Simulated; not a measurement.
# InPtCl3: one candidate of a structure search

Where does this trial cell of InPtCl3 go when cell and atoms are let free?

Method: DFT PBE, scalar-relativistic, plane waves, PAW.

## 1. The starting structure

It takes space group Pm-3m (No. 221, cubic). Conventional cell: a = 4.939 Å, b = 4.939 Å, c = 4.939 Å, α = 90.00°, β = 90.00°, γ = 90.00°. In (site symmetry m-3m) is surrounded by 6 Cl at 2.47 Å. Around Pt (site symmetry m-3m) lie 12 Cl at 3.49 Å. Cl (site symmetry 4/mmm) is surrounded by 2 In at 2.47 Å and 4 Pt at 3.49 Å.

Coordinates:

```cif
data_structure
_symmetry_space_group_name_H-M 'P 1'
_symmetry_Int_Tables_number 1
_cell_length_a 4.9393
_cell_length_b 4.9393
_cell_length_c 4.9393
_cell_angle_alpha 90.000
_cell_angle_beta 90.000
_cell_angle_gamma 90.000
_cell_volume 120.50
loop_
_atom_site_label
_atom_site_type_symbol
_atom_site_fract_x
_atom_site_fract_y
_atom_site_fract_z
_atom_site_occupancy
In1 In 0.50000 0.50000 0.50000 1
Pt1 Pt 0.00000 0.00000 0.00000 1
Cl1 Cl 0.50000 0.50000 0.00000 1
Cl2 Cl 0.00000 0.50000 0.50000 1
Cl3 Cl 0.50000 0.00000 0.50000 1
```

A structure generator made this guess: species swapped into a database cell of NaTaO3 (Pm-3m, No. 221), with Pt on the Na sites, In on the Ta sites and Cl on the O sites. Its size is a rough estimate.

## 2. Probe: one point on a coarse mesh

The input, input.yaml:

```yaml
crystal:
  lattice:
    - [4.93930877, 0.0, 0.0]
    - [0.0, 4.93930877, 0.0]
    - [0.0, 0.0, 4.93930877]
  atoms:
    - { symbol: In, position: [0.5, 0.5, 0.5] }
    - { symbol: Pt, position: [0.0, 0.0, 0.0] }
    - { symbol: Cl, position: [0.5, 0.5, 0.0] }
    - { symbol: Cl, position: [0.0, 0.5, 0.5] }
    - { symbol: Cl, position: [0.5, 0.0, 0.5] }
basis:
  ecutwfc: 420
kpoints:
  mp_grid: { grid: [4, 4, 4] }
hamiltonian:
  xc: pbe
scf:
  occupations: { method: gaussian, width: 0.1 }
  lower_state_search: "off"
output:
  forces: true
  stress: true
  eigenvalues: true
```

Started as:

```
> dft run input.yaml --threads 1 --pin off --max-ram 2048MiB --backend cpu --events-out ev --progress --plain --runs-dir out
```

Log:

```text
[... 37 lines left out ...]
SCF 1 converged in 9 iterations: F = -21358.048252 eV  dr2 = 6.89e-8
SCF converged after 9 iterations
Free energy (F): -21358.048252 eV
Harris-Foulkes:  -21358.048252 eV  (|F-HF|=6.42e-8)
Internal energy: -21358.004188 eV  (E = F + TS)
E sigma→0 (E₀):  -21358.026220 eV
Entropy (-TS):   -0.044064 eV (-8.813 meV/atom)
Fermi energy:    7.018308 eV
--- Per-component energies (eV) ---
  E_band       = -457.729173
  E_kinetic    = 1370.375932
  E_local      = -4545.593060  (includes V_loc(G=0)·N_el)
  E_nonlocal   = 661.322904
  E_hartree    = 1702.793432
  E_xc         = -793.561088
  E_vxc        = -761.597866  (∫ρ·V_xc dr)
  E_paw        = -15591.433335  (= ΣΔE_a)
  E_vpaw       = -587.830867  (= ΣTr[D̂ρ^β])
  E_aug_tail   = 0.000502  (compensation charges beyond the density's cutoff)
  E_ewald      = -4161.909475
  E_smearing   = -0.044064  (= −TS)
  E_closure    = 0.000000  (closes the sum)
  Σ components = -21358.048252   (vs F -21358.048252, Δ=0.00e0)
--- Forces (eV/Å), atoms counted from 1 ---
  atom   1  In     0.00000000    -0.00000000     0.00000000
  atom   2  Pt     0.00000000     0.00000000     0.00000000
  atom   3  Cl     0.00000000    -0.00000000     0.00000000
  atom   4  Cl     0.00000000    -0.00000000    -0.00000000
  atom   5  Cl    -0.00000000    -0.00000000     0.00000000
  max |Σ_I F_I| component: 5.23e-29 eV/Å
--- Stress (GPa, compression-positive) ---
        4.811787       0.000000       0.000000
        0.000000       4.811787       0.000000
        0.000000       0.000000       4.811787
  P = ⅓ Tr σ = 4.8118 GPa (48.118 kbar)
--- Band table (eV; the first three rows and the last of 10) ---
  k-point 0: bands = ["-88.4495", "-42.8115", "-42.8115", "-42.8115", "-9.8573", "-9.8573", "-9.8415", "-8.2778", "-8.2778", "-8.2778", "-6.9529", "-6.9529", "0.5801", "0.5801", "0.5801", "3.6835", "3.6835", "3.6835", "3.7056", "3.7056", "3.7056", "4.7531", "6.4151", "6.5330", "6.5330", "6.6173", "6.6173", "6.6173", "13.8144", "13.8144", "13.8144", "14.3799"]
  k-point 1: bands = ["-88.4495", "-42.8116", "-42.8115", "-42.8115", "-9.8551", "-9.8434", "-9.5547", "-8.2830", "-8.2830", "-8.2777", "-7.4553", "-6.9505", "0.6182", "0.6758", "0.6758", "2.9169", "3.5128", "3.5276", "3.5276", "3.6569", "3.6569", "6.1922", "6.6283", "6.6359", "6.7230", "6.7991", "6.7991", "7.2425", "12.4330", "13.4894", "13.4894", "13.8444"]
  k-point 2: bands = ["-88.4495", "-42.8116", "-42.8115", "-42.8115", "-9.8529", "-9.8376", "-9.0196", "-8.2881", "-8.2881", "-8.2775", "-8.1834", "-6.9481", "0.6892", "0.7807", "0.7807", "2.4319", "3.3617", "3.3628", "3.3628", "3.6159", "3.6159", "6.6394", "6.7148", "6.8907", "6.9804", "6.9804", "8.0078", "8.1832", "10.9896", "12.3088", "13.1825", "13.1825"]
  k-point 9: bands = ["-88.4495", "-42.8116", "-42.8116", "-42.8116", "-8.9913", "-8.9913", "-8.9913", "-8.6109", "-8.6109", "-8.2990", "-8.2990", "-8.2990", "-2.3794", "2.2836", "2.2836", "2.2836", "3.7660", "3.7660", "4.4637", "4.4637", "4.4637", "6.6191", "6.6191", "6.6191", "6.8059", "6.8059", "6.8244", "10.3824", "10.3824", "10.3824", "12.4855", "13.9962"]
```

It took 3.4 s on 1 thread of Arm Neoverse V1, shared host; peak memory 0.37 GiB.

From the probe: pressure 4.8 GPa, largest force 0.00 eV/Å, gap on this mesh none (metal). A guess like this is first relaxed loosely on the coarse mesh.

## 3. Rough relaxation on the coarse mesh

Changes to input.yaml since step 2:

```diff
@@ -24 +24,6 @@
   eigenvalues: true
+relax:
+  adjacent_minimum: "off"
+  f_tol: 0.04
+  max_steps: 70
+  cell: { stress_tol: 0.4 }
```

Started as:

```
> dft run input.yaml --threads 1 --pin off --max-ram 2048MiB --backend cpu --events-out ev --progress --plain --runs-dir out
```

Log:

```text
Warning: RAYON_NUM_THREADS=1 ignored (pool sized by the plan → 1); use --threads N
Engine: dft, aarch64-unknown-linux-gnu
Pseudopotentials: kind: paw
Pseudopotential: In, paw, valence charge 13, recommended cutoff 420 eV (normal), In.paw
Pseudopotential: Pt, paw, valence charge 18, recommended cutoff 420 eV (normal), Pt.paw
Pseudopotential: Cl, paw, valence charge 7, recommended cutoff 420 eV (normal), Cl.paw
Functional definition: PBE
  parameter kappa = 0.804
  parameter beta = 0.06672455060314922
  exchange = pbe_x(kappa = kappa, mu = beta*pi^2/3)
  correlation = pbe_c(beta = beta)
Crystal: 5 atoms, lattice volume = 120.503 Å³
Basis set: ecut = 420 eV, 2373 PW (Γ), exchange–correlation on 72×72×72 points (8 copies of the dense FFT grid, shifted against one another)
Bands: 32, of which v1, the nominal top of the filled ones, is band 26 counted from 1 (25 counted from 0)
Symmetry: 48 space group operations
Space group: Pm-3m (ITA 221), of the structure as read, at distance tolerance 4.9e-5 Å
k-points: 10 of 64
Non-local potential: In, projectors of the file, l = 0: 2, l = 1: 2, l = 2: 2, l = 3: 2
Non-local potential: Pt, projectors of the file, l = 0: 3, l = 1: 2, l = 2: 2, l = 3: 1
Non-local potential: Cl, projectors of the file, l = 0: 2, l = 1: 2, l = 2: 2
PAW form: soft (Blöchl's): semilocal exchange-correlation on the pseudo side does not see the compensation charge
PAW one-centre angular grid: In, 590 points (default); XC on 64 Gauss nodes
PAW one-centre angular grid: Pt, 590 points (default); XC on 64 Gauss nodes
PAW one-centre angular grid: Cl, 110 points (default); XC on 64 Gauss nodes
Initial density: superposition of atomic densities (neutral atoms: chi_scale 0, normalization atom), corrected by the library's trained network
Initial wavefunctions: pseudopotential atomic-orbital guess
Functional: x = pbe(κ = 0.804, μ = 0.2195149727645171), c = pbe(β = 0.06672455060314922)
SCF iter   1: F=—  HF=-21358.089021 eV  |F-HF|=—  |Δ(HF+E_count)|=         —  Δρ=1.06e-2  dr2=2.76e-1  ethr=1.77e-3  ⟨swp⟩=6.3  Hψ=1367  notcnv=0
preconditioner: auto → LDOS  [insulator: Δε(μ)=0.268 eV  Ē_g=11.630 eV  σ=0.100 eV  W_gap=0.71  n_scr=26 (ndim 8)  ℏωp=22.4 eV  f_vac=0.015  D(μ)=5.77/eV (n_scr^D=56)  ε∞_Penn≈4.7  β→1.0]
SCF iter   2: F=—  HF=-21358.073656 eV  |F-HF|=—  |Δ(HF+E_count)|=   1.54e-2  Δρ=8.87e-3  dr2=2.25e-1  ethr=5.31e-4  ⟨swp⟩=2.0  Hψ=483  notcnv=0  defer=11
SCF iter   3: F=—  HF=-21358.050470 eV  |F-HF|=—  |Δ(HF+E_count)|=   2.32e-2  Δρ=2.21e-3  dr2=1.21e-2  ethr=4.32e-4  ⟨swp⟩=1.2  Hψ=312  notcnv=0  defer=11
SCF iter   4: F=—  HF=-21358.049536 eV  |F-HF|=—  |Δ(HF+E_count)|=   9.34e-4  Δρ=1.37e-3  dr2=8.86e-3  ethr=2.32e-5  ⟨swp⟩=2.3  Hψ=470  notcnv=0  defer=11
SCF iter   5: F=—  HF=-21358.048501 eV  |F-HF|=—  |Δ(HF+E_count)|=   1.03e-3  Δρ=1.04e-3  dr2=3.85e-3  ethr=1.70e-5  ⟨swp⟩=1.0  Hψ=364  notcnv=0  defer=3
SCF iter   6: F=—  HF=-21358.048229 eV  |F-HF|=—  |Δ(HF+E_count)|=   2.72e-4  Δρ=2.13e-4  dr2=1.38e-4  ethr=7.40e-6  ⟨swp⟩=1.0  Hψ=308  notcnv=0  defer=3
SCF iter   7: F=—  HF=-21358.048221 eV  |F-HF|=—  |Δ(HF+E_count)|=   8.63e-6  Δρ=6.79e-5  dr2=1.63e-5  ethr=2.65e-7  ⟨swp⟩=1.2  Hψ=364  notcnv=0  defer=2
SCF iter   8: F=—  HF=-21358.048252 eV  |F-HF|=—  |Δ(HF+E_count)|=   3.15e-5  Δρ=1.18e-5  dr2=4.86e-7  ethr=3.14e-8  ⟨swp⟩=1.0  Hψ=309  notcnv=0  defer=1
SCF iter   9: F=-21358.048252 eV  HF=-21358.048252 eV  |F-HF|=6.42e-8  |Δ(HF+E_count)|=   2.90e-8  Δρ=4.18e-6  dr2=6.89e-8  ethr=1.92e-10  ⟨swp⟩=8.2  Hψ=1303  notcnv=0
SCF 1 converged in 9 iterations: F = -21358.048252 eV  dr2 = 6.89e-8
relax step   1: F+E_penalty+E_count = -21358.04825197 eV  Δ(F+E_penalty+E_count) = +0.000e0 eV  max|allowed force component| = 1.178e-29 eV/Å  Δτ_max = 0.0000 Å  P = +4.812 GPa  Ω = 120.503 Å³  (9 SCF iters, dr2 threshold 1.00e-7 eV, accepted)
Crystal: 5 atoms, lattice volume = 130.135 Å³
Basis set: ecut = 420 eV, 2517 PW (Γ), exchange–correlation on 72×72×72 points (8 copies of the dense FFT grid, shifted against one another)
Initial density: handed on by an earlier stage of this run
Initial wavefunctions: those handed on with the density
iter 1 solved again at ethr=7.56e-4 eV; its pass at ethr=3.10e-3 eV (dr2=3.93e-1 eV) is discarded
SCF iter   1: F=—  HF=-21358.284584 eV  |F-HF|=—  |Δ(HF+E_count)|=         —  Δρ=9.50e-3  dr2=3.87e-1  ethr=7.56e-4  ⟨swp⟩=1.0  Hψ=1570  notcnv=0
preconditioner: auto → LDOS  [insulator: Δε(μ)=0.120 eV  Ē_g=11.349 eV  σ=0.100 eV  W_gap=0.51  n_scr=26 (ndim 8)  ℏωp=21.6 eV  f_vac=0.027  D(μ)=13.04/eV (n_scr^D=170)  ε∞_Penn≈4.6  β→1.0]
SCF iter   2: F=—  HF=-21358.248003 eV  |F-HF|=—  |Δ(HF+E_count)|=   3.66e-2  Δρ=5.23e-3  dr2=9.55e-2  ethr=7.44e-4  ⟨swp⟩=2.0  Hψ=379  notcnv=0
SCF iter   3: F=—  HF=-21358.233933 eV  |F-HF|=—  |Δ(HF+E_count)|=   1.41e-2  Δρ=4.28e-3  dr2=7.44e-2  ethr=1.84e-4  ⟨swp⟩=1.4  Hψ=426  notcnv=0
SCF iter   4: F=—  HF=-21358.229999 eV  |F-HF|=—  |Δ(HF+E_count)|=   3.93e-3  Δρ=1.78e-3  dr2=9.32e-3  ethr=1.43e-4  ⟨swp⟩=1.0  Hψ=308  notcnv=0
SCF iter   5: F=—  HF=-21358.228792 eV  |F-HF|=—  |Δ(HF+E_count)|=   1.21e-3  Δρ=1.45e-3  dr2=7.33e-3  ethr=1.79e-5  ⟨swp⟩=2.0  Hψ=343  notcnv=0
SCF iter   6: F=—  HF=-21358.228109 eV  |F-HF|=—  |Δ(HF+E_count)|=   6.83e-4  Δρ=5.31e-4  dr2=1.27e-3  ethr=1.41e-5  ⟨swp⟩=1.0  Hψ=308  notcnv=0
SCF iter   7: F=—  HF=-21358.228017 eV  |F-HF|=—  |Δ(HF+E_count)|=   9.27e-5  Δρ=3.03e-5  dr2=1.47e-6  ethr=2.45e-6  ⟨swp⟩=1.5  Hψ=317  notcnv=0
SCF iter   8: F=—  HF=-21358.228074 eV  |F-HF|=—  |Δ(HF+E_count)|=   5.70e-5  Δρ=1.62e-5  dr2=4.74e-7  ethr=9.62e-10  ⟨swp⟩=9.7  Hψ=1568  notcnv=0
SCF iter   9: F=—  HF=-21358.228074 eV  |F-HF|=—  |Δ(HF+E_count)|=   3.87e-8  Δρ=1.37e-5  dr2=7.47e-7  ethr=9.12e-10  ⟨swp⟩=2.0  Hψ=502  notcnv=0
SCF iter  10: F=-21358.228074 eV  HF=-21358.228074 eV  |F-HF|=4.26e-9  |Δ(HF+E_count)|=   4.53e-8  Δρ=1.53e-6  dr2=6.09e-9  ethr=9.12e-10  ⟨swp⟩=2.2  Hψ=945  notcnv=0
SCF 2 converged in 10 iterations: F = -21358.228074 eV  dr2 = 6.09e-9
relax step   2: F+E_penalty+E_count = -21358.22807364 eV  Δ(F+E_penalty+E_count) = -1.798e-1 eV  max|allowed force component| = 1.142e-28 eV/Å  Δτ_max = 0.0000 Å  P = +1.480 GPa  Ω = 130.135 Å³  energy of the carried Pulay correction = -1.772e-3 eV  (10 SCF iters, dr2 threshold 5.00e-7 eV, accepted)
Crystal: 5 atoms, lattice volume = 134.923 Å³
Basis set: ecut = 420 eV, 2601 PW (Γ), exchange–correlation on 72×72×72 points (8 copies of the dense FFT grid, shifted against one another)
iter 1 solved again at ethr=2.74e-4 eV; its pass at ethr=3.10e-3 eV (dr2=1.42e-1 eV) is discarded
SCF iter   1: F=—  HF=-21358.268265 eV  |F-HF|=—  |Δ(HF+E_count)|=         —  Δρ=5.52e-3  dr2=1.42e-1  ethr=2.74e-4  ⟨swp⟩=1.1  Hψ=1779  notcnv=0
preconditioner: auto → LDOS  [insulator: Δε(μ)=0.201 eV  Ē_g=11.203 eV  σ=0.100 eV  W_gap=0.55  n_scr=26 (ndim 8)  ℏωp=21.2 eV  f_vac=0.031  D(μ)=13.07/eV (n_scr^D=170)  ε∞_Penn≈4.6  β→1.0]
SCF iter   2: F=—  HF=-21358.255626 eV  |F-HF|=—  |Δ(HF+E_count)|=   1.26e-2  Δρ=1.82e-3  dr2=9.17e-3  ethr=2.73e-4  ⟨swp⟩=1.0  Hψ=320  notcnv=0
SCF iter   3: F=—  HF=-21358.253748 eV  |F-HF|=—  |Δ(HF+E_count)|=   1.88e-3  Δρ=1.34e-3  dr2=6.93e-3  ethr=1.76e-5  ⟨swp⟩=1.5  Hψ=325  notcnv=0
SCF iter   4: F=—  HF=-21358.253259 eV  |F-HF|=—  |Δ(HF+E_count)|=   4.89e-4  Δρ=5.38e-4  dr2=7.74e-4  ethr=1.33e-5  ⟨swp⟩=1.0  Hψ=328  notcnv=0
SCF iter   5: F=—  HF=-21358.253121 eV  |F-HF|=—  |Δ(HF+E_count)|=   1.38e-4  Δρ=3.84e-4  dr2=1.73e-4  ethr=1.49e-6  ⟨swp⟩=2.0  Hψ=416  notcnv=0
SCF iter   6: F=—  HF=-21358.253108 eV  |F-HF|=—  |Δ(HF+E_count)|=   1.28e-5  Δρ=9.68e-5  dr2=1.50e-5  ethr=3.33e-7  ⟨swp⟩=2.4  Hψ=537  notcnv=0
SCF iter   7: F=—  HF=-21358.253105 eV  |F-HF|=—  |Δ(HF+E_count)|=   3.07e-6  Δρ=2.27e-5  dr2=1.11e-6  ethr=2.88e-8  ⟨swp⟩=2.5  Hψ=494  notcnv=0
SCF iter   8: F=-21358.253105 eV  HF=-21358.253105 eV  |F-HF|=1.80e-8  |Δ(HF+E_count)|=   4.10e-8  Δρ=4.88e-6  dr2=2.90e-8  ethr=9.62e-10  ⟨swp⟩=5.6  Hψ=1200  notcnv=0
SCF 3 converged in 8 iterations: F = -21358.253105 eV  dr2 = 2.90e-8
relax step   3: F+E_penalty+E_count = -21358.25310509 eV  Δ(F+E_penalty+E_count) = -2.503e-2 eV  max|allowed force component| = 5.154e-30 eV/Å  Δτ_max = 0.0000 Å  P = +0.289 GPa  Ω = 134.923 Å³  energy of the carried Pulay correction = -2.603e-3 eV  (8 SCF iters, dr2 threshold 5.00e-7 eV, accepted)
Initial wavefunctions: pseudopotential atomic-orbital guess (no wavefunctions were taken with the density)
iter 1 solved again at ethr=4.01e-7 eV; its pass at ethr=3.10e-3 eV (dr2=2.09e-4 eV) is discarded
SCF iter   1: F=—  HF=-21358.254902 eV  |F-HF|=—  |Δ(HF+E_count)|=         —  Δρ=1.59e-4  dr2=4.78e-6  ethr=4.01e-7  ⟨swp⟩=3.0  Hψ=2064  notcnv=0
preconditioner: auto → LDOS  [metal: Δε(μ)=0.042 eV  Ē_g=11.196 eV  σ=0.100 eV  W_gap=0.23  n_scr=26 (ndim 8)  ℏωp=21.2 eV  f_vac=0.031  D(μ)=12.25/eV (n_scr^D=146)  β→1.0]
SCF iter   2: F=—  HF=-21358.255199 eV  |F-HF|=—  |Δ(HF+E_count)|=   2.97e-4  Δρ=5.00e-5  dr2=5.45e-6  ethr=9.20e-9  ⟨swp⟩=2.0  Hψ=585  notcnv=0
SCF iter   3: F=—  HF=-21358.255197 eV  |F-HF|=—  |Δ(HF+E_count)|=   2.04e-6  Δρ=1.04e-5  dr2=5.11e-8  ethr=9.20e-9  ⟨swp⟩=2.0  Hψ=437  notcnv=0
SCF iter   4: F=—  HF=-21358.255198 eV  |F-HF|=—  |Δ(HF+E_count)|=   6.73e-7  Δρ=2.14e-6  dr2=1.07e-8  ethr=9.83e-11  ⟨swp⟩=2.0  Hψ=479  notcnv=0
SCF iter   5: F=-21358.255198 eV  HF=-21358.255198 eV  |F-HF|=1.46e-9  |Δ(HF+E_count)|=   3.58e-9  Δρ=9.86e-7  dr2=2.14e-9  ethr=6.15e-12  ⟨swp⟩=5.2  Hψ=1145  notcnv=0
SCF 4 converged in 5 iterations: F = -21358.255198 eV  dr2 = 2.14e-9
relax step   4: F+E_penalty+E_count = -21358.25519804 eV  Δ(F+E_penalty+E_count) = -2.093e-3 eV  max|allowed force component| = 6.363e-30 eV/Å  Δτ_max = 0.0000 Å  P = +0.279 GPa  Ω = 134.923 Å³  stress off target by 2.79e-1 GPa  SCF on the basis re-selected at this cell (its energy is not comparable with the rows above)  (5 SCF iters)
basis re-selected at this cell: Δ(F+E_penalty+E_count) = -2.093e-3 eV, ΔP = -0.010 GPa vs the last step (what re-selecting the basis moved, of the pressure what is left beyond the Pulay correction that the steps carried, after the strain that the cell walked since its last selection, with what the two solves' SCF thresholds leave and, on support functions, any second-order correction that the steps lacked; it is no measure of the basis error at this ecutwfc). This SCF's stress stands 2.79e-1 GPa from its target on what of the cell is left free (relax.cell.stress_tol is 4.00e-1 GPa) and its largest allowed force component is 6.36e-30 eV/Å (relax.f_tol is 4.00e-2 eV/Å): within both
SCF converged after 5 iterations
Free energy (F): -21358.255198 eV
Harris-Foulkes:  -21358.255198 eV  (|F-HF|=1.46e-9)
Internal energy: -21358.193977 eV  (E = F + TS)
E sigma→0 (E₀):  -21358.224587 eV
Entropy (-TS):   -0.061221 eV (-12.244 meV/atom)
Fermi energy:    5.434696 eV
--- Per-component energies (eV) ---
  E_band       = -519.449870
  E_kinetic    = 1364.890313
  E_local      = -4787.688169  (includes V_loc(G=0)·N_el)
  E_nonlocal   = 660.709853
  E_hartree    = 1793.639128
  E_xc         = -791.363541
  E_vxc        = -758.450367  (∫ρ·V_xc dr)
  E_paw        = -15590.362059  (= ΣΔE_a)
  E_vpaw       = -586.188273  (= ΣTr[D̂ρ^β])
  E_aug_tail   = 0.000508  (compensation charges beyond the density's cutoff)
  E_ewald      = -4008.020010
  E_smearing   = -0.061221  (= −TS)
  E_closure    = 0.000000  (closes the sum)
  Σ components = -21358.255198   (vs F -21358.255198, Δ=0.00e0)
--- Forces (eV/Å), atoms counted from 1 ---
  atom   1  In    -0.00000000    -0.00000000     0.00000000
  atom   2  Pt    -0.00000000    -0.00000000    -0.00000000
  atom   3  Cl     0.00000000     0.00000000     0.00000000
  atom   4  Cl     0.00000000     0.00000000     0.00000000
  atom   5  Cl    -0.00000000    -0.00000000     0.00000000
  max |Σ_I F_I| component: 1.17e-29 eV/Å
--- Stress (GPa, compression-positive) ---
        0.278903      -0.000000       0.000000
       -0.000000       0.278903       0.000000
        0.000000       0.000000       0.278903
  P = ⅓ Tr σ = 0.2789 GPa (2.789 kbar)
--- Band table (eV; the first three rows and the last of 10) ---
  k-point 0: bands = ["-89.9938", "-44.3601", "-44.3601", "-44.3601", "-10.6560", "-10.6560", "-10.5607", "-9.3943", "-9.3943", "-9.3943", "-8.3267", "-8.3267", "-0.1148", "-0.1148", "-0.1148", "2.6037", "2.6037", "2.6037", "2.6064", "2.6064", "2.6064", "3.1362", "5.0327", "5.0719", "5.0719", "5.1363", "5.1363", "5.1363", "12.5670", "12.5670", "12.5670", "12.9501"]
  k-point 1: bands = ["-89.9938", "-44.3601", "-44.3601", "-44.3601", "-10.6546", "-10.6085", "-10.3625", "-9.3974", "-9.3974", "-9.3942", "-8.6956", "-8.3252", "-0.2516", "-0.0340", "-0.0340", "1.8829", "2.4700", "2.4700", "2.4723", "2.5723", "2.5723", "4.6191", "5.1397", "5.1432", "5.2085", "5.2685", "5.2685", "5.6794", "10.8866", "12.0011", "12.0011", "12.6222"]
  k-point 2: bands = ["-89.9938", "-44.3601", "-44.3601", "-44.3601", "-10.6532", "-10.5991", "-9.9406", "-9.4004", "-9.4004", "-9.3942", "-9.2450", "-8.3238", "-0.3402", "0.0545", "0.0545", "1.5266", "2.3321", "2.3321", "2.3542", "2.5401", "2.5401", "5.1501", "5.2004", "5.3304", "5.3991", "5.3991", "6.2930", "6.3590", "9.6291", "10.5434", "11.6647", "11.6647"]
  k-point 9: bands = ["-89.9938", "-44.3601", "-44.3601", "-44.3601", "-9.9228", "-9.9228", "-9.9228", "-9.6188", "-9.6188", "-9.4067", "-9.4067", "-9.4067", "-2.8902", "1.4209", "1.4209", "1.4209", "2.4822", "2.4822", "3.2384", "3.2384", "3.2384", "5.1256", "5.1256", "5.1256", "5.2664", "5.2664", "5.4623", "8.9304", "8.9304", "8.9304", "9.9540", "12.1679"]
--- Relaxed structure (3 steps of the walk, 3 accepted, 1 SCFs on fresh bases) ---
  F+E_penalty+E_count = -21358.25519804 eV   max|allowed force component| = 6.363e-30 eV/Å   (the final SCF, on the basis selected at the relaxed cell)
  cell:  # Å, volume = 134.9232 Å³
    - [5.12895542454623, -3.2073755193636387e-34, 2.0543252740130515e-33]
    - [-3.2073755193636387e-34, 5.12895542454623, 2.5679065925163143e-34]
    - [2.0543252740130515e-33, 2.5679065925163143e-34, 5.12895542454623]
  atoms:
    - { symbol: In, position: [0.5, 0.5, 0.5] }
    - { symbol: Pt, position: [1.1356388564038832e-34, -1.0194755113060357e-35, 1.0235371667212357e-35] }
    - { symbol: Cl, position: [0.5, 0.5, 2.11206082022707e-36] }
    - { symbol: Cl, position: [-2.534472984303907e-35, 0.5, 0.5] }
    - { symbol: Cl, position: [0.5, 9.301190919855682e-36, 0.5] }
```

It took 13 s on 1 thread of Arm Neoverse V1, shared host; peak memory 0.39 GiB.

Relaxation path:

```
step  energy from step 1 (eV/cell)  largest force component (eV/Å)  pressure (GPa)  volume (Å³)
   1                        0.0000                          0.0000            4.81       120.50
   2                       -0.1798                          0.0000            1.48       130.13
   3                       -0.2049                          0.0000            0.29       134.92
   4                       -0.2069                          0.0000            0.28       134.92
```

Step 1 is the start. Step 4 repeats the geometry before it on a plane-wave basis chosen anew for that cell, so its energy need not be comparable with the rows above.

|  | before | after | change |
| --- | --- | --- | --- |
| a (Å) | 4.939 | 5.129 | +3.8 % |
| b (Å) | 4.939 | 5.129 | +3.8 % |
| c (Å) | 4.939 | 5.129 | +3.8 % |
| volume (Å³/atom) | 24.10 | 26.98 | +12.0 % |
| shortest distance (Å) | 2.470 | 2.564 | +3.8 % |
| space group (0.01 Å) | Pm-3m | Pm-3m | same |

Forces and stress were held to the start's 48 operations: a distortion of lower symmetry was not tested.

(Part 1 of 2 ends here.)
